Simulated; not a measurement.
# KAg3: one candidate structure, part 4 of 4

Aim: relax KAg3 from this start, Ni3Sn (D0_19) type (P6_3/mmc, No. 194), and see where it ends.

DFT PBE, scalar-relativistic, plane waves, PAW. The steps go on from the part before.

**5. Changed: structure, mixing.algorithm msr1, mixing.beta 0.05**

input.yaml

```yaml
crystal:
  lattice:
    - [7.4755911947, 0.0, 0.0]
    - [-3.7377955973, 6.4740518829, 0.0]
    - [0.0, 0.0, 4.7178214994]
  atoms:
    - { symbol: K, position: [0.3333333333, 0.6666666667, 0.25] }
    - { symbol: K, position: [0.6666666667, 0.3333333333, 0.75] }
    - { symbol: Ag, position: [0.8730964472, 0.7461928945, 0.25] }
    - { symbol: Ag, position: [0.1269035528, 0.8730964472, 0.75] }
    - { symbol: Ag, position: [0.2538071055, 0.1269035528, 0.25] }
    - { symbol: Ag, position: [0.1269035528, 0.2538071055, 0.75] }
    - { symbol: Ag, position: [0.8730964472, 0.1269035528, 0.25] }
    - { symbol: Ag, position: [0.7461928945, 0.8730964472, 0.75] }
basis:
  ecutwfc: 420
kpoints:
  mp_grid: { grid: [6, 6, 8] }
hamiltonian:
  xc: pbe
scf:
  occupations: { method: gaussian, width: 0.1 }
  mixing: { algorithm: msr1, beta: 0.05 }
output:
  forces: true
  eigenvalues: true
  stress: true
```

On the command line:

```bash
$ dft run input.yaml --threads 1 --pin off --max-ram 2560MiB --backend cpu --events-out ev --progress --plain --runs-dir out
```

Output, cut to the lines that bear on the results:

```text
Warning: RAYON_NUM_THREADS=1 ignored (pool sized by the plan → 1); use --threads N
[...]
Pseudopotentials: kind: paw
Pseudopotential: K, paw, valence charge 9, recommended cutoff 420 eV (normal), K.paw
Pseudopotential: Ag, paw, valence charge 19, recommended cutoff 420 eV (normal), Ag.paw
Functional definition: PBE
[...]
Crystal: 8 atoms, lattice volume = 228.330 Å³
[...]
  atom   5  Ag    -0.00103840    -0.00059952     0.00000000
  atom   6  Ag    -0.00000000    -0.00119905     0.00000000
  atom   7  Ag     0.00103840    -0.00059952     0.00000000
  atom   8  Ag     0.00103840     0.00059952     0.00000000
[...]
--- Stress (GPa, compression-positive) ---
       -0.015786      -0.000000       0.000000
       -0.000000      -0.015786       0.000000
        0.000000       0.000000      -0.004947
  P = ⅓ Tr σ = -0.0122 GPa (-0.122 kbar)
--- Band table (eV; the first three rows and the last of 35) ---
[...]
```

It took 27 s on 1 thread of Arm Neoverse V2, shared host; peak memory 0.69 GiB.

| run | ending | energy change | pressure (GPa) | gap (eV) | force (eV/Å) | cycles | time |
| --- | --- | --- | --- | --- | --- | --- | --- |
| step 4 | converged | 0 | 0.0 | 0.00 | 0.00 | - | 3.2 min |
| variant | converged | 0.0 meV/atom | 0.0 | 0.00 | 0.00 | 9 | 27 s |

The changed mixing doesn't alter the result here (within 0.5 meV/atom).

**6. Ranking**

The summary covers parts 1 to 4.

Formation energies count from the elements, computed with the same settings in runs not shown here.

Rows marked E are candidates relaxed earlier by the same steps.

| candidate | start | space group at the end | atoms | volume (Å³/atom) | energy above the lowest (meV/atom) | gap on the mesh (eV) | formation energy (eV/atom) |
| --- | --- | --- | --- | --- | --- | --- | --- |
| A | Ni3Sn (D0_19) type (P6_3/mmc, No. 194) | P6_3/mmc | 8 | 28.54 | 0.0 | 0.00 | +0.129 |
| E1 | Cu3Au (L1_2) type (Pm-3m, No. 221) | Pm-3m | 4 | 23.24 | 144.5 | 0.00 | +0.273 |

In words: The lowest is A, in P6_3/mmc; E1 follows 145 meV/atom higher. The ranking holds among these candidates alone. The lowest formation energy here, +0.13 eV/atom, is positive, so the elements lie lower than the structures tried; another structure of the compound can lie lower.
